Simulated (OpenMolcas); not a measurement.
# SnTe (SMILES [Sn][Te]): a chain of runs

We compute a single-point energy (HF/ANO-R0), then the excited states (CASSCF(6,6)/ANO-R1), then the excited states (CASPT2(6,6)/ANO-R1) of SnTe. 

The calculation is run with OpenMolcas 26.06.

### 1 The molecule

SnTe: 2 atoms, total charge 0, spin state singlet. As SMILES, `[Sn][Te]`. Geometry: a GFN2-xTB relaxation, a rough one for these elements and not checked as a minimum.

Bond lengths: Sn1–Te2 2.537 Å.

### 2 A single-point energy at HF/ANO-R0 (sfX2C) (run 1)

Contents of mol.xyz:

```xyz
2

Sn     0.000000     0.000000     0.000000
Te     0.000000     0.000000     2.536770
```

Contents of step1.input:

```
* SnTe Hartree-Fock
>>> EXPORT MOLCAS_PRINT=2
&GATEWAY
Coord=mol.xyz
Basis=ANO-R0
Group=NoSym
&SEWARD
&SCF
PrOrbitals=1 1
```

Started as:

```bash
export MOLCAS_MEM=1860
pymolcas step1.input > step1.log
```

Output:

```text
--- Start Module: gateway ---
[...]
--- Stop Module: gateway /rc=_RC_ALL_IS_WELL_ ---
--- Start Module: seward ---
[...]
      Basis functions           54
--- Stop Module: seward /rc=_RC_ALL_IS_WELL_ ---
[...]
--- Start Module: scf ---
[...]
       Convergence after   9 Iterations
[...]
::    Total SCF energy                             -12964.7723837094
[...]
      Total spin, S                                     0.0000000000
[...]
      Total electronic charge=  102.000000
      Total            charge=   -0.000000
[...]
      Dipole Moment (debye):
      Origin of the operator (angstrom)=    0.0000    0.0000    1.3192
                   X= -2.2142E-13               Y= -4.0322E-13               Z= -2.2022E+00           Total=  2.2022E+00
      Quadrupole Moment (debye*angstrom):
[...]
--- Stop Module: scf /rc=_RC_ALL_IS_WELL_ ---
[...]
```

It took 6.3 s on 1 thread of Arm Neoverse V1, shared host; peak memory 0.42 GiB.

### 3 The excited states at CASSCF(6,6)/ANO-R1 (sfX2C, RICD fitting, 3 states averaged) (run 2)

mol.xyz is that of step 2.

Contents of step2.input:

```
&gateway
 coord = mol.xyz
 basis = ANO-R0
 group = NoSym

&seward

&rasscf
 fileorb = $CurrDir/step1.ScfOrb
 spin = 1
 nactel = 6 0 0
 inactive = 48
 ras2 = 6
 ciroot = 3 3 1
 orblisting = Nothing
>>> COPY $Project.RunFile RUNFIL1
>>> COPY $Project.RasOrb INPORB

&gateway
 coord = mol.xyz
 basis = ANO-R1
 group = NoSym
 ricd

&seward
>>> COPY $Project.RunFile RUNFIL2

&expbas

&rasscf
 fileorb = $Project.ExpOrb
 spin = 1
 nactel = 6 0 0
 inactive = 48
 ras2 = 6
 ciroot = 3 3 1
 orblisting = Nothing
 orbappear = Compact
```

Started as:

```bash
export MOLCAS_MEM=1860
pymolcas step2.input > step2.log
```

Output:

```text
[...]
      Basis functions           54
[...]
      Number of active orbitals                  6
[...]
      Spin quantum number                      0.0
[...]
      Active orbitals                            6
[...]
      Number of CSFs                           175
[...]
      Number of root(s) required                 3
[...]
      Convergence after 10 iterations
[...]
      Natural orbitals and occupation numbers for root  1
      sym 1:   1.954930   1.903729   1.903729   0.097097   0.097097   0.043418
      Natural orbitals and occupation numbers for root  2
      sym 1:   1.964024   1.492587   1.492587   0.507886   0.507886   0.035029
      Natural orbitals and occupation numbers for root  3
      sym 1:   1.964865   1.495165   1.495165   0.505217   0.505217   0.034372
      ************************************************************************************************************************
      *                                                    Final results                                                     *
[...]
::    RASSCF root number  1 Total energy: -12964.83654836
::    RASSCF root number  2 Total energy: -12964.72768898
::    RASSCF root number  3 Total energy: -12964.72396448
[...]
      Basis functions           86
[...]
      Convergence after 14 iterations
[...]
      Natural orbitals and occupation numbers for root  1
      sym 1:   1.962002   1.917537   1.917537   0.082780   0.082780   0.037363
      Natural orbitals and occupation numbers for root  2
      sym 1:   1.971809   1.494517   1.494517   0.505608   0.505608   0.027943
[...]
::    RASSCF root number  1 Total energy: -12964.87130823
::    RASSCF root number  2 Total energy: -12964.76802228
::    RASSCF root number  3 Total energy: -12964.76571533
[...]
      Total electronic charge=  102.000000
      Total            charge=   -0.000000
[...]
```

Wall time 31 s (1 thread of Arm Neoverse V1, shared host); peak memory 0.42 GiB.

The roots found:

| excited state | energy (eV) |
| --- | --- |
| 1 | 2.811 |
| 2 | 2.873 |

### 4 The excited states at CASPT2(6,6)/ANO-R1 (sfX2C, RICD fitting, ipea shift 0.25 Eh, pt2 variant MS, 3 states averaged) (run 3)

mol.xyz is that of step 3.

Contents of step3.input:

```
&GATEWAY
  Coord = mol.xyz
  Basis = ANO-R1
  Group = NoSym
  RICD

&SEWARD

&RASSCF
  FileOrb = $CurrDir/step2.RasOrb
  Spin = 1
  Nactel = 6 0 0
  Inactive = 48
  Ras2 = 6
  CIRoot = 3 3 1
  OrbListing = Nothing
  OrbAppear = Compact

&CASPT2
  Multistate = all
  Imaginary = 0.2

&RASSI
  NrOfJobIphs = 1 all
  IphNames
  JOBMIX
  EJob
```

Started as:

```bash
export MOLCAS_MEM=1860
pymolcas step3.input > step3.log
```

Output:

```text
--- Start Module: gateway ---
[...]
      Basis functions           86
[...]
      Number of active orbitals                  6
[...]
      Spin quantum number                      0.0
[...]
      Active orbitals                            6
[...]
      Number of CSFs                           175
[...]
      Number of root(s) required                 3
[...]
      Convergence after  4 iterations
[...]
      printout of CI-coefficients larger than  0.05 for root  1
      energy=  -12964.871308
      conf/sym  111111     Coeff  Weight
             1  222000  -0.90270 0.81486
             2  22ud00   0.23814 0.05671
             6  2u20d0   0.23814 0.05671
            10  u2200d   0.05977 0.00357
            11  220200   0.11355 0.01289
            18  2udud0   0.09931 0.00986
[...]
      Natural orbitals and occupation numbers for root  1
      sym 1:   1.962001   1.917537   1.917537   0.082781   0.082781   0.037365
      Natural orbitals and occupation numbers for root  2
      sym 1:   1.971807   1.494516   1.494516   0.505608   0.505608   0.027944
      Natural orbitals and occupation numbers for root  3
      sym 1:   1.972584   1.496268   1.496268   0.503834   0.503834   0.027212
      ************************************************************************************************************************
      *                                                    Final results                                                     *
[...]
::    RASSCF root number  1 Total energy: -12964.87130824
::    RASSCF root number  2 Total energy: -12964.76802230
[...]
::    MS-CASPT2 Root  3     Total energy: -12965.57565336
[...]
--- Start Module: rassi ---
[...]
::    RASSI State    1     Total energy:  -12965.68106082322629
::    RASSI State    2     Total energy:  -12965.57760826207232
::    RASSI State    3     Total energy:  -12965.57565336236439
[...]
```

It took 25 s on 1 thread of Arm Neoverse V1, shared host; peak memory 0.29 GiB.

The roots found:

| excited state | energy (eV) | strength |
| --- | --- | --- |
| 1 | 2.815 | 0.0000 |
| 2 | 2.868 | 0.0000 |

### 5 Summary of results

| quantity | value |
| --- | --- |
| run 1, HF/ANO-R0: total energy | -12964.77238 Eh |
| run 1, HF/ANO-R0: dipole moment | 2.20 D |
| run 1, HF/ANO-R0: HOMO energy | -8.12 eV |
| run 1, HF/ANO-R0: LUMO energy | 0.34 eV |
| run 1, HF/ANO-R0: HOMO–LUMO gap | 8.46 eV |
| run 2, CASSCF(6,6)/ANO-R1: energy of the lowest of 3 roots | -12964.87131 Eh |
| run 2, CASSCF(6,6)/ANO-R1: dipole moment (CASSCF density) | 1.14 D |
| run 2, CASSCF(6,6)/ANO-R1: lowest excitation energy within this active space | 2.81 eV |
| run 3, CASPT2(6,6)/ANO-R1: energy of the lowest of 3 roots | -12965.68106 Eh |
| run 3, CASPT2(6,6)/ANO-R1: dipole moment (CASSCF density) | 1.14 D |
| run 3, CASPT2(6,6)/ANO-R1: lowest excitation energy within this active space | 2.82 eV |

**Reading.** The orbitals (run 2, CASSCF(6,6)/ANO-R1) are averaged over several states, so each root lies above its own optimum (it can stand above Hartree-Fock), and forces and dipoles share that bias. 
